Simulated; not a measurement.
# Ac in [Hg] 6p5.5 6d1.5 7s2: an all-electron calculation

Wanted: eigenvalues, radial structure and energy terms of neutral actinium.

Program: a radial shooting solver on a logarithmic mesh, Libxc functionals. Level of theory: Dirac Kohn-Sham, PBE, spin-unpolarised, spherical densities, point nucleus; open shells are shared between the two j in proportion to 2j + 1. These are calculated values, not measurements, unless marked.

### Step 1. The atom as given

```
element       : actinium (Z = 89)
charge        : 0
electrons     : 89
configuration : [Hg] 6p5.5 6d1.5 7s2
```

In the logs a row gives level, spin channel, occupation and eigenvalue; Etot, Ekin, Encl (electron-nucleus), Eh (Hartree) and Exc are energies, all in hartree; err is the last residual, it the number of iterations.

### Step 2. Self-consistent calculation

The run's settings:

```text
Z 89
configuration [Hg] 6p5.5 6d1.5 7s2
relativity Dirac
functional pbe,pbe
spin unpolarised
j_filling average
nucleus point
c 137.035999084
```

Standard output:

```text
1s1/2   1   2.0000       -3928.23375403
2s1/2   1   2.0000        -724.41813246
2p1/2   1   2.0000        -697.60649895
2p3/2   1   4.0000        -578.11812115
3s1/2   1   2.0000        -180.63980936
3p1/2   1   2.0000        -168.50484261
3p3/2   1   4.0000        -141.21927726
3d3/2   1   4.0000        -121.84011183
3d5/2   1   6.0000        -116.21443305
4s1/2   1   2.0000         -44.91397818
4p1/2   1   2.0000         -39.51126786
4p3/2   1   4.0000         -32.52200389
4d3/2   1   4.0000         -23.86913761
4d5/2   1   6.0000         -22.57421365
4f5/2   1   6.0000         -11.23672251
4f7/2   1   8.0000         -10.91059204
5s1/2   1   2.0000          -9.66576679
5p1/2   1   2.0000          -7.63553515
5p3/2   1   4.0000          -6.06823586
5d3/2   1   4.0000          -3.11563540
5d5/2   1   6.0000          -2.88860109
6s1/2   1   2.0000          -1.52301902
6p1/2   1   1.8333          -0.95715894
6p3/2   1   3.6667          -0.70600245
6d3/2   1   0.6000          -0.10611245
6d5/2   1   0.9000          -0.09073605
7s1/2   1   2.0000          -0.15294395
Etot -25785.740606270454
Ekin 31103.040593042388
Encl -66121.36793981981
Eh 9683.067780875956
Exc -450.48104036898314
err 9.492175218665511e-10
it 15
```

### Step 3. Shells

From the orbitals of this run (lengths in bohr):

```
level  occupation  energy (eV)      <r>  outermost maximum (interpolated)  90 % within  nodes
1s1/2           2      -106893  0.01432                           0.00860       0.0264      0
2s1/2           2     -19712.4  0.05941                            0.0510       0.0938      1
2p1/2           2     -18982.8  0.04832                            0.0367       0.0815      0
2p3/2           4     -15731.4  0.05815                            0.0453       0.0945      0
3s1/2           2      -4915.5   0.1545                             0.144        0.228      2
3p1/2           2      -4585.3   0.1455                             0.133        0.220      1
3p3/2           4      -3842.8   0.1632                             0.150        0.244      1
3d3/2           4      -3315.4   0.1410                             0.116        0.219      0
3d5/2           6      -3162.4   0.1463                             0.121        0.226      0
4s1/2           2      -1222.2   0.3374                             0.321        0.484      3
4p1/2           2      -1075.2   0.3365                             0.317        0.488      2
4p3/2           4      -884.97   0.3724                             0.351        0.538      2
4d3/2           4      -649.51   0.3710                             0.339        0.550      1
4d5/2           6      -614.28   0.3819                             0.349        0.566      1
4f5/2           6      -305.77   0.3761                             0.300        0.587      0
4f7/2           8      -296.89   0.3817                             0.304        0.595      0
5s1/2           2      -263.02   0.7147                             0.675         1.01      4
5p1/2           2      -207.77   0.7480                             0.698         1.07      3
5p3/2           4      -165.13   0.8279                             0.770         1.18      3
5d3/2           4      -84.781   0.9443                             0.844         1.38      2
5d5/2           6      -78.603   0.9737                             0.868         1.42      2
6s1/2           2      -41.443    1.597                              1.46         2.27      5
6p1/2     1.83333      -26.046    1.798                              1.61         2.59      4
6p3/2     3.66667      -19.211    2.033                              1.80         2.94      4
7s1/2           2       -4.162    4.248                              3.69         6.18      6
6d3/2         0.6       -2.887    3.303                              2.53         5.15      3
6d5/2         0.9       -2.469    3.490                              2.65         5.46      3
```

The radial density on a logarithmic grid:

```
r (bohr)  4πr²ρ (e/bohr)
0.000564           8.837
0.000912           17.22
 0.00147           32.28
 0.00238           56.87
 0.00385           90.74
 0.00622           123.9
  0.0101           135.3
  0.0164           121.3
  0.0265           133.4
  0.0428           170.7
  0.0691           141.0
   0.112           161.2
   0.180           115.5
   0.292           115.2
   0.471           60.54
   0.762           32.78
    1.24           12.51
    2.01           5.192
    3.24           1.567
    5.24          0.4903
    8.46         0.03226
```

Slater integrals of the outer shells (eV):

```
integral        shells  value
      F0  6d5/2, 6d5/2  7.092
      F2  6d5/2, 6d5/2  3.627
      F4  6d5/2, 6d5/2  2.368
      F0  6d5/2, 6d3/2  7.282
      F2  6d5/2, 6d3/2  3.724
      F4  6d5/2, 6d3/2  2.433
      G0  6d5/2, 6d3/2  7.250
      G2  6d5/2, 6d3/2  3.717
      G4  6d5/2, 6d3/2  2.431
      F0  6d5/2, 7s1/2  6.259
```

X-ray form factor f at sin θ/λ (1/Å): 0.05: 87.11, 0.15: 78.50, 0.25: 70.20, 0.4: 59.55, 0.6: 48.56, 1: 33.91, 1.5: 23.02.

### Step 4. What came out

```
                        quantity                   value
                    total energy     -25785.7406 hartree
exchange-correlation share of it                  1.75 %
                            −T/E                  1.2062
          highest occupied level        6d5/2, -2.469 eV
    most extended occupied level  7s1/2, <r> = 4.25 bohr
 radius at density 0.001 e/bohr³               5.56 bohr
    maxima of the radial density                       4
```

7 principal shells are occupied and 4 maxima appear in the radial density; where shells overlap, one shows as a shoulder or not at all. −T/E is 1.206: with relativity the kinetic term as defined here no longer equals −E. This is not the tabulated ground configuration, so its levels and sizes aren't those of the ground state, and no measured value stands beside it.

Time and hardware: the run behind this needed 0.29 s on one thread (processor not recorded).
